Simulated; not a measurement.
# C5H15NSi: molecular dynamics, part 2 of 2

The plan is to follow the molecule's vibrations and see whether its bonds hold. The start is relaxed first. Runs: 150 steps of 1 fs under a Nosé-Hoover thermostat at 100 K; 150 steps of 0.25 fs at constant energy, with velocities drawn for 300 K. SMILES of the start: CN(C)[Si](C)(C)C.

RKS CAM-B3LYP-D4/STO-3G. The steps go on from the part before.

## Step 7: Positions and forces

Extended XYZ, with forces in eV/Å:

```xyz
22
time_fs=30.0 T=67 dE=0.0914
Si    0.065   -0.102    0.015   -0.325    0.798   -0.004
N     0.189   -0.414    1.754   -0.165   -0.011   -0.111
C    -1.111   -0.609    2.482    0.341   -0.541   -0.054
H    -1.746   -1.340    1.917    0.414    0.593    0.403
H    -0.909   -1.041    3.492   -0.114    0.231   -0.465
H    -1.681    0.333    2.627   -0.046   -0.089   -0.035
C     1.111    0.496    2.496   -0.097    0.219   -0.369
H     1.312    0.073    3.480    0.057   -0.106    0.539
H     2.082    0.572    1.968   -0.304   -0.065    0.044
H     0.723    1.532    2.640    0.033   -0.274   -0.030
C     1.806    0.003   -0.683   -0.682   -0.433    0.627
H     2.402   -0.832   -0.337    0.248   -0.428    0.125
H     1.796   -0.030   -1.757   -0.045    0.025   -0.829
H     2.319    0.900   -0.378    0.158    0.613    0.147
C    -0.827    1.544   -0.306    0.569   -0.443    0.218
H    -1.858    1.502    0.065    0.136    0.119   -0.086
H    -0.287    2.342    0.226   -0.306   -0.019   -0.206
H    -0.842    1.785   -1.377   -0.045    0.008    0.201
C    -0.965   -1.448   -0.753   -0.648   -0.290    0.026
H    -2.043   -1.351   -0.512    0.629    0.120   -0.047
H    -0.889   -1.422   -1.843    0.071   -0.024   -0.059
H    -0.664   -2.445   -0.419    0.122   -0.004   -0.035
22
time_fs=60.0 T=61 dE=0.1238
Si    0.057   -0.110    0.002    0.225    0.389    0.517
N     0.207   -0.415    1.739   -0.516   -0.490   -0.017
C    -1.073   -0.591    2.471   -0.503    0.988   -0.023
H    -1.720   -1.273    1.915   -0.142   -0.347   -0.093
H    -0.887   -1.014    3.468    0.016   -0.060    0.150
H    -1.670    0.364    2.611    0.612   -0.660   -0.034
C     1.121    0.475    2.483   -0.001   -0.788    0.743
H     1.333    0.084    3.516   -0.139    0.147   -0.856
H     2.042    0.518    1.913    0.740    0.220    0.002
H     0.728    1.484    2.601   -0.185    0.809    0.115
C     1.798   -0.014   -0.652   -0.603    0.539   -0.489
H     2.426   -0.808   -0.284    0.382   -0.470    0.254
H     1.811   -0.038   -1.742   -0.009   -0.149   -0.163
H     2.226    0.943   -0.370    0.297    0.152    0.159
C    -0.815    1.533   -0.274   -0.252   -0.502   -0.248
H    -1.865    1.440    0.029    0.110    0.119   -0.073
H    -0.377    2.353    0.294    0.156    0.063    0.038
H    -0.797    1.793   -1.337   -0.032    0.132    0.064
C    -0.975   -1.456   -0.761    0.629   -0.381   -0.641
H    -2.013   -1.261   -0.536   -0.631   -0.132    0.065
H    -0.868   -1.476   -1.862   -0.050    0.109    0.494
H    -0.708   -2.459   -0.398   -0.101    0.312    0.035
22
time_fs=90.0 T=47 dE=0.1873
Si    0.047   -0.094    0.026    0.206   -0.553   -1.052
N     0.234   -0.474    1.723   -0.894   -0.124    0.562
C    -1.078   -0.576    2.466    0.203   -1.275    0.086
H    -1.778   -1.285    1.948    0.603    0.641    0.232
H    -0.913   -0.986    3.488    0.102    0.148   -0.427
H    -1.578    0.387    2.599   -0.316    0.504   -0.083
C     1.126    0.450    2.460    0.318    0.926   -1.051
H     1.314    0.049    3.425    0.129   -0.514    1.807
H     2.112    0.535    1.983   -0.050   -0.158   -0.329
H     0.750    1.490    2.572   -0.166   -0.202    0.064
C     1.782    0.026   -0.669    0.764   -0.571    0.526
H     2.428   -0.779   -0.233   -0.618    0.659   -0.449
H     1.808   -0.090   -1.763   -0.005    0.210    0.291
H     2.252    0.986   -0.381   -0.243   -0.373   -0.392
C    -0.838    1.495   -0.275    0.029    0.945    0.244
H    -1.893    1.428   -0.039   -0.407   -0.100    0.134
H    -0.427    2.307    0.332    0.015   -0.028    0.091
H    -0.768    1.837   -1.303    0.092   -0.134   -0.391
C    -0.971   -1.450   -0.775   -0.655    0.532    0.880
H    -2.051   -1.289   -0.604    0.463    0.045   -0.073
H    -0.822   -1.485   -1.840    0.195   -0.095   -0.694
H    -0.737   -2.415   -0.346    0.235   -0.481    0.024
22
time_fs=120.0 T=57 dE=0.1888
Si    0.023   -0.080    0.004    0.594   -0.614    0.413
N     0.241   -0.477    1.741   -1.099   -0.522   -0.409
C    -1.060   -0.567    2.491    0.151    0.940    0.082
H    -1.745   -1.237    1.958   -0.107   -0.171    0.000
H    -0.868   -0.971    3.510   -0.201    0.193   -0.361
H    -1.571    0.445    2.588    0.407   -0.971    0.109
C     1.151    0.415    2.483   -0.595   -0.541    1.537
H     1.295    0.062    3.543    0.066   -0.049   -0.998
H     2.092    0.457    1.972    1.138    0.154   -0.345
H     0.740    1.413    2.588   -0.123    1.116   -0.034
C     1.776    0.013   -0.671    0.275    0.640   -0.979
H     2.409   -0.767   -0.219   -0.160    0.267   -0.208
H     1.803   -0.108   -1.785   -0.096   -0.129    0.997
H     2.248    1.008   -0.487   -0.392   -0.818    0.117
C    -0.861    1.536   -0.269   -0.382    0.144   -0.310
H    -1.940    1.449   -0.090    0.142   -0.059   -0.010
H    -0.491    2.317    0.396    0.137    0.146   -0.008
H    -0.734    1.873   -1.309    0.021   -0.004    0.294
C    -0.977   -1.473   -0.777    1.241    0.271   -0.363
H    -2.033   -1.288   -0.666   -0.662   -0.067    0.057
H    -0.745   -1.537   -1.855   -0.204    0.007    0.417
H    -0.717   -2.436   -0.326   -0.151    0.067    0.000
22
time_fs=150.0 T=69 dE=0.1793
Si    0.044   -0.087    0.011   -0.292    0.825    0.222
N     0.228   -0.438    1.738   -1.342   -0.480    0.106
C    -1.079   -0.549    2.490   -0.456   -0.301   -0.206
H    -1.809   -1.254    1.978    1.005    0.832    0.489
H    -0.877   -0.938    3.511   -0.063   -0.031   -0.360
H    -1.593    0.439    2.639    0.198   -0.446   -0.237
C     1.141    0.423    2.520    0.863    0.297   -1.910
H     1.280   -0.029    3.479    0.034   -0.165    1.494
H     2.136    0.418    2.025   -0.350    0.133    0.166
H     0.812    1.477    2.595   -0.033    0.008    0.372
C     1.744    0.019   -0.718    0.058   -0.449    0.708
H     2.397   -0.732   -0.267    0.041   -0.032    0.077
H     1.721   -0.191   -1.774    0.040    0.175   -0.711
H     2.183    0.989   -0.527    0.264    0.405   -0.196
C    -0.873    1.560   -0.255    0.124   -0.252    0.108
H    -1.962    1.434   -0.136    0.379    0.104    0.012
H    -0.534    2.357    0.430   -0.138   -0.444   -0.129
H    -0.688    1.927   -1.269   -0.086   -0.034   -0.065
C    -0.904   -1.470   -0.789   -0.893   -0.267    0.301
H    -1.993   -1.309   -0.715    0.369   -0.012   -0.019
H    -0.675   -1.576   -1.848    0.161    0.062   -0.189
H    -0.701   -2.433   -0.307    0.118    0.070   -0.031
```

Reading of run 1. Against a set 100 K the second half averages 64 K with a spread of 8 K; 7 meV/atom has gone into potential energy, and a thermostat that acts over some 100 fs has not made it up in 150 fs. The conserved energy strays from its start by at most 0.11 meV/atom, 1.6 % of the mean kinetic energy, so a step of 1 fs is short enough over this time. The bonding pattern survives the run.

## Step 8: Run 2

150 steps of 0.25 fs at constant energy, with velocities drawn for 300 K, from the relaxed start. H is given a mass of 2.014 u.

Input file input.yaml:

```yaml
crystal:
  periodic: [false, false, false]
  atoms:
    - { symbol: Si, position_ang: [0.050168, -0.071473, 0.020684] }
    - { symbol: "N", position_ang: [0.189916, -0.409143, 1.749339] }
    - { symbol: C, position_ang: [-1.087055, -0.622498, 2.482497] }
    - { symbol: H, position_ang: [-1.712825, -1.345298, 1.937982] }
    - { symbol: H, position_ang: [-0.877132, -1.037879, 3.481919] }
    - { symbol: H, position_ang: [-1.6801, 0.303607, 2.627618] }
    - { symbol: C, position_ang: [1.083434, 0.491698, 2.526321] }
    - { symbol: H, position_ang: [1.265305, 0.063091, 3.525652] }
    - { symbol: H, position_ang: [2.052944, 0.58629, 2.014903] }
    - { symbol: H, position_ang: [0.672643, 1.511408, 2.674077] }
    - { symbol: C, position_ang: [1.773324, -0.028706, -0.695558] }
    - { symbol: H, position_ang: [2.351911, -0.902533, -0.384126] }
    - { symbol: H, position_ang: [1.736077, -0.026602, -1.788575] }
    - { symbol: H, position_ang: [2.321381, 0.864452, -0.38429] }
    - { symbol: C, position_ang: [-0.798192, 1.563944, -0.315233] }
    - { symbol: H, position_ang: [-1.814006, 1.57886, 0.088941] }
    - { symbol: H, position_ang: [-0.250721, 2.398476, 0.131201] }
    - { symbol: H, position_ang: [-0.867709, 1.751957, -1.390243] }
    - { symbol: C, position_ang: [-0.944494, -1.448948, -0.752308] }
    - { symbol: H, position_ang: [-2.000369, -1.394433, -0.473712] }
    - { symbol: H, position_ang: [-0.889757, -1.398149, -1.843579] }
    - { symbol: H, position_ang: [-0.566946, -2.42822, -0.445308] }
basis:
  gaussian: { orbitals: STO-3G }
hamiltonian:
  xc: cam_b3lyp
  dispersion: d4
md:
  timestep: 0.25
  n_steps: 150
  ensemble: nve
  temperature: 300.0
  initial_velocities: maxwell_boltzmann
  seed: 48452
  masses: [{ species: H, mass: 2.014 }]
```

On the command line:

```
$ dft run input.yaml --threads 1 --pin off --max-ram 2048MiB --backend cpu --events-out ev --progress --plain --runs-dir out
```

The program printed, cut to the lines that bear on the results:

```text
Warning: RAYON_NUM_THREADS=1 ignored (pool sized by the plan → 1); use --threads N
[...]
Functional definition: CAM-B3LYP
[...]
798 factors; integrals over basis functions are off by at most 1.6e-5 eV
357 factors; integrals over basis functions are off by at most 5.2e-7 eV
[...]
mean field -14619.61678676 eV, -537.2610073813 hartree, gradient 9.0e-6 eV, S^2 0.000000; 0 other end points of the search recorded, 0 dependent functions left out
[...]
reference -14619.61691024 eV, -537.2610119189 hartree; 33, 33 occupied and 21, 21 virtual orbitals, 798 factors
md step     0: t =     0.00 fs  T =   300.0 K  F+E_penalty+E_count = -14620.09396288 eV  E_kin = 0.775560 eV  conserved = -14619.31840288 eV  (22 SCF iters)
[...]
md step    18: t =     4.50 fs  T =   153.0 K  F+E_penalty+E_count = -14619.71312909 eV  E_kin = 0.395505 eV  conserved = -14619.31762400 eV  (20 SCF iters)
[...]
md step    36: t =     9.00 fs  T =   131.7 K  F+E_penalty+E_count = -14619.65820192 eV  E_kin = 0.340462 eV  conserved = -14619.31773996 eV  (20 SCF iters)
[...]
md step    54: t =    13.50 fs  T =   228.9 K  F+E_penalty+E_count = -14619.91003994 eV  E_kin = 0.591728 eV  conserved = -14619.31831145 eV  (20 SCF iters)
[...]
md step    71: t =    17.75 fs  T =   156.1 K  F+E_penalty+E_count = -14619.72119284 eV  E_kin = 0.403466 eV  conserved = -14619.31772640 eV  (20 SCF iters)
md step    72: t =    18.00 fs  T =   159.5 K  F+E_penalty+E_count = -14619.73006804 eV  E_kin = 0.412301 eV  conserved = -14619.31776655 eV  (20 SCF iters)
```

## Step 9: The output, continued: dynamics from the start

The log, continued, cut to the lines that bear on the results:

```text
md step    73: t =    18.25 fs  T =   163.5 K  F+E_penalty+E_count = -14619.74054044 eV  E_kin = 0.422732 eV  conserved = -14619.31780822 eV  (20 SCF iters)
[...]
md step    92: t =    23.00 fs  T =   150.3 K  F+E_penalty+E_count = -14619.70632634 eV  E_kin = 0.388608 eV  conserved = -14619.31771792 eV  (20 SCF iters)
[...]
md step   111: t =    27.75 fs  T =   177.1 K  F+E_penalty+E_count = -14619.77580418 eV  E_kin = 0.457835 eV  conserved = -14619.31796888 eV  (21 SCF iters)
[...]
md step   130: t =    32.50 fs  T =   127.9 K  F+E_penalty+E_count = -14619.64838960 eV  E_kin = 0.330523 eV  conserved = -14619.31786664 eV  (20 SCF iters)
[...]
md step   149: t =    37.25 fs  T =   152.8 K  F+E_penalty+E_count = -14619.71303810 eV  E_kin = 0.395141 eV  conserved = -14619.31789753 eV  (20 SCF iters)
[...]
Atom 12 at     1.943831    -0.189842    -1.756267 Å, force    -0.243194    -0.055857    -0.054679 eV/Å
Atom 13 at     2.215270     0.908197    -0.389995 Å, force     0.492029     0.019274    -0.075515 eV/Å
Atom 14 at    -0.761955     1.529225    -0.369744 Å, force    -0.197741    -0.494929     0.964378 eV/Å
Atom 15 at    -1.812060     1.499070    -0.061091 Å, force     0.004068    -0.008058    -0.444834 eV/Å
Atom 16 at    -0.326398     2.353731     0.163483 Å, force     0.511434     0.664878     0.227067 eV/Å
Atom 17 at    -0.657038     1.697093    -1.423940 Å, force    -0.326988     0.417091    -0.830048 eV/Å
Atom 18 at    -1.114816    -1.312116    -0.728169 Å, force    -0.053389     0.053287    -0.290461 eV/Å
Atom 19 at    -2.126673    -0.912017    -0.553433 Å, force     0.215092    -0.480004    -0.139883 eV/Å
Atom 20 at    -0.940663    -1.340393    -1.814551 Å, force    -0.221048    -0.170180     0.258488 eV/Å
Atom 21 at    -1.036795    -2.324394    -0.326843 Å, force    -0.068201    -0.023657    -0.048725 eV/Å
Dipole moment:    -0.069357     0.082822    -0.027996 e Å
```

It took 18 min on 1 thread of Intel Xeon Platinum 8488C (Sapphire Rapids), shared host; peak memory 0.19 GiB.

## Step 10: The trajectory

One step in 11; energies are changes from step 0:

```
time (fs)  T (K)  potential energy change (meV/atom)  total energy change (meV/atom)
      0.0    300                                 0.0                            0.00
      2.8    183                                13.8                            0.04
      5.5    171                                15.2                            0.02
      8.2    159                                16.6                            0.02
     11.0    131                                19.9                            0.04
     13.8    229                                 8.4                            0.01
     16.5    156                                17.0                            0.04
     19.2    181                                14.0                            0.02
     22.0    168                                15.6                            0.02
     24.8    162                                16.3                            0.03
     27.5    182                                13.8                            0.02
     30.2    134                                19.5                            0.03
     33.0    127                                20.4                            0.03
     35.8    135                                19.4                            0.03
     37.5    156                                16.9                            0.02
```

time (fs), T (K) and a bar:
```
      0.0        300 ##############################
      1.8        237 ####################
      3.2        164 ########
      5.0        160 ########
      6.5        187 ############
      8.2        159 #######
      9.8        113 
     11.5        154 #######
     13.0        222 #################
     14.8        206 ###############
     16.2        160 ########
     18.0        159 #######
     19.5        184 ###########
     21.2        182 ###########
     22.8        154 #######
     24.5        157 #######
     26.0        189 ############
     27.8        177 ##########
     29.2        145 #####
     31.0        131 ###
     32.5        128 ##
     34.2        127 ##
     35.8        135 ####
     37.5        156 #######
```

## Step 11: Positions and forces

Extended XYZ, with forces in eV/Å:

```xyz
22
time_fs=7.5 T=180 dE=0.3095
Si    0.053   -0.087    0.011    0.381    0.669    0.514
N     0.200   -0.391    1.748    0.630   -0.527    0.002
C    -1.046   -0.642    2.476   -1.376   -1.115   -0.142
H    -1.631   -1.455    1.976    0.279    0.706   -0.054
H    -0.873   -1.057    3.475    0.428    0.222    0.417
H    -1.721    0.233    2.595    0.123    0.025   -0.036
C     1.095    0.500    2.548   -0.844    0.276    0.044
H     1.241    0.151    3.602   -0.013   -0.182   -0.827
H     2.065    0.643    2.049    0.032   -0.127    0.068
H     0.586    1.474    2.619    0.384    0.592    0.289
C     1.823   -0.027   -0.659   -1.372   -0.730   -0.426
H     2.405   -0.921   -0.372   -0.110    0.607   -0.021
H     1.655   -0.063   -1.741    0.628    0.047   -0.166
H     2.337    0.904   -0.422    0.166   -0.081    0.152
C    -0.802    1.573   -0.343   -0.214   -0.693    1.198
H    -1.815    1.567    0.113    0.328   -0.142   -0.896
H    -0.321    2.417    0.147    0.553    0.123   -0.057
H    -0.811    1.754   -1.414   -0.457    0.178   -0.227
C    -1.014   -1.437   -0.763    0.351    0.803   -0.027
H    -2.075   -1.290   -0.498    0.434   -0.236   -0.132
H    -0.912   -1.398   -1.858   -0.159   -0.046    0.238
H    -0.665   -2.410   -0.429   -0.174   -0.368    0.086
22
time_fs=15.0 T=198 dE=0.2646
Si    0.061   -0.091    0.011    0.006    0.511    0.416
N     0.227   -0.391    1.748   -0.325   -0.440    0.248
C    -1.039   -0.696    2.477    0.400    1.744    1.301
H    -1.544   -1.486    1.961   -0.727   -1.070   -0.457
H    -0.786   -1.017    3.526   -0.375    0.166   -0.902
H    -1.762    0.188    2.552    0.824   -0.912   -0.019
C     1.074    0.529    2.556   -0.562    1.536   -1.236
H     1.219    0.168    3.566   -0.031   -0.502    0.744
H     2.071    0.666    2.102   -0.196   -0.125   -0.075
H     0.593    1.550    2.629    0.527   -0.605    0.152
C     1.818   -0.039   -0.644   -0.420    0.777   -0.995
H     2.457   -0.857   -0.345    0.094   -0.560    0.350
H     1.718   -0.090   -1.734    0.331   -0.012   -0.064
H     2.365    0.897   -0.430   -0.484   -0.324    0.112
C    -0.797    1.562   -0.340    1.154    0.419   -1.028
H    -1.820    1.527   -0.018   -0.789    0.050    0.527
H    -0.293    2.429    0.138   -0.352   -0.605   -0.196
H    -0.847    1.782   -1.434    0.263   -0.280    0.818
C    -1.058   -1.404   -0.768    1.030   -0.586    0.656
H    -2.100   -1.229   -0.537   -0.446    0.230    0.181
H    -0.965   -1.405   -1.850    0.110    0.038   -0.325
H    -0.817   -2.425   -0.411   -0.033    0.551   -0.207
22
time_fs=22.5 T=158 dE=0.3677
Si    0.070   -0.086    0.017   -0.520   -0.188   -0.254
N     0.246   -0.405    1.754   -0.460    0.536   -0.156
C    -1.022   -0.730    2.486    0.391   -1.498   -2.097
H    -1.525   -1.597    1.944    0.599    0.965    1.034
H    -0.752   -0.982    3.498   -0.026   -0.577    0.963
H    -1.725    0.084    2.521   -0.906    1.056    0.075
C     1.040    0.588    2.542    0.964   -2.064    1.099
H     1.175    0.122    3.561   -0.143    0.741   -0.729
H     2.051    0.665    2.125    0.103    0.084   -0.277
H     0.665    1.598    2.678   -0.751    0.689   -0.098
C     1.801   -0.045   -0.664    1.034   -0.811    0.006
H     2.467   -0.840   -0.263   -0.758    0.222   -0.166
H     1.862   -0.119   -1.752   -0.277   -0.029   -0.082
H     2.311    0.872   -0.398   -0.025    0.611    0.121
C    -0.778    1.548   -0.352   -1.440   -0.881    0.562
H    -1.862    1.501   -0.081    1.042    0.166    0.388
H    -0.294    2.379    0.125    0.117    0.667    0.541
H    -0.828    1.770   -1.396    0.470    0.046   -1.259
C    -1.076   -1.377   -0.758   -0.745    0.533   -0.408
H    -2.140   -1.129   -0.553    0.684    0.077   -0.009
H    -0.996   -1.402   -1.860    0.211    0.122    0.470
H    -0.955   -2.393   -0.410    0.437   -0.466    0.273
22
time_fs=30.0 T=136 dE=0.4249
Si    0.070   -0.085    0.019   -0.155   -0.613   -0.721
N     0.248   -0.402    1.755    0.104    0.560   -0.448
C    -0.989   -0.775    2.462   -1.123    1.892    2.112
H    -1.461   -1.653    2.053   -0.350   -0.731   -0.793
H    -0.761   -1.035    3.539   -0.064    0.363   -0.957
H    -1.781    0.077    2.499    1.155   -1.389   -0.057
C     1.031    0.603    2.545   -0.242    0.641   -0.684
H     1.119    0.177    3.531    0.386   -0.173    1.054
H     2.036    0.680    2.094   -0.077    0.136    0.154
H     0.623    1.663    2.687    0.083   -1.298   -0.550
C     1.814   -0.059   -0.689   -0.525    0.820    0.622
H     2.365   -0.842   -0.185    0.522   -0.305    0.016
H     1.946   -0.154   -1.774   -0.336    0.008    0.260
H     2.223    0.914   -0.360    0.250   -0.472   -0.376
C    -0.781    1.525   -0.366    1.230    1.240   -0.270
H    -1.807    1.507   -0.030   -0.675   -0.082   -0.273
H    -0.319    2.381    0.176   -0.115   -0.523   -0.526
H    -0.704    1.733   -1.468   -0.409   -0.129    1.188
C    -1.104   -1.345   -0.748    0.811   -0.301    0.588
H    -2.110   -0.997   -0.554   -0.554   -0.082    0.069
H    -0.973   -1.372   -1.825    0.067    0.012   -0.376
H    -1.004   -2.378   -0.376    0.018    0.427   -0.030
22
time_fs=37.5 T=156 dE=0.3729
Si    0.067   -0.092    0.009    0.250    0.282    0.132
N     0.251   -0.381    1.743   -0.308   -0.630    0.312
C    -0.985   -0.797    2.479    1.144   -1.959   -1.283
H    -1.411   -1.737    2.051    0.260    0.687   -0.058
H    -0.757   -1.043    3.503    0.415    0.011    1.022
H    -1.740   -0.057    2.474   -1.675    1.531    0.076
C     1.024    0.607    2.543    0.249   -1.068    0.259
H     1.139    0.254    3.600    0.046    0.096   -0.776
H     2.018    0.731    2.088    0.091    0.081    0.131
H     0.539    1.573    2.586   -0.376    1.119    0.098
C     1.812   -0.061   -0.682   -0.560   -0.365    0.852
H     2.341   -0.858   -0.143    0.352    0.294   -0.330
H     1.944   -0.190   -1.756   -0.243   -0.056   -0.055
H     2.215    0.908   -0.390    0.492    0.019   -0.075
C    -0.762    1.529   -0.370   -0.198   -0.495    0.964
H    -1.812    1.499   -0.061    0.004   -0.008   -0.445
H    -0.326    2.354    0.164    0.511    0.665    0.227
H    -0.657    1.697   -1.424   -0.327    0.417   -0.830
C    -1.115   -1.312   -0.728   -0.053    0.053   -0.290
H    -2.127   -0.912   -0.553    0.215   -0.480   -0.140
H    -0.941   -1.340   -1.815   -0.221   -0.170    0.259
H    -1.037   -2.324   -0.327   -0.068   -0.024   -0.049
```

On run 2: The temperature starts at 300 K and averages 155 K in the second half, where it ranges from 126 to 192 K. About half is expected from a start at a minimum: kinetic energy passes into potential energy until both shares match. The total energy strays from its start by at most 0.04 meV/atom, 0.2 % of the mean kinetic energy, which is good for a step of 0.25 fs. The bonds all hold.

## Step 12: Outcome

This closing draws on all 2 parts.

| quantity | value |
| --- | --- |
| relaxation of the start | 17 moves, 0.547 eV lower |
| run 1: length | 150 steps of 1 fs |
| run 1: temperature, first and last step | 100 and 69 K |
| run 1: temperature, second half | mean 64 K, from 44 to 79 K |
| run 1: potential energy, second half | +7 meV/atom from this run's first step |
| run 1: largest change of the conserved energy | 0.11 meV/atom |
| run 1: bonds formed or broken | 0 |
| run 2: length | 150 steps of 0.25 fs |
| run 2: temperature, first and last step | 300 and 156 K |
| run 2: temperature, second half | mean 155 K, from 126 to 192 K |
| run 2: potential energy, second half | +17 meV/atom from this run's first step |
| run 2: largest change of the total energy | 0.04 meV/atom |
| run 2: bonds formed or broken | 0 |

Mean temperatures of the second halves: 64 K, 155 K. No bond formed or broke in any run. A run of 38 fs with 22 atoms shows the motion but fixes no equilibrium value. The nuclei move classically, without zero-point motion, which matters most for hydrogen. The basis is very small, so the numbers are rough.
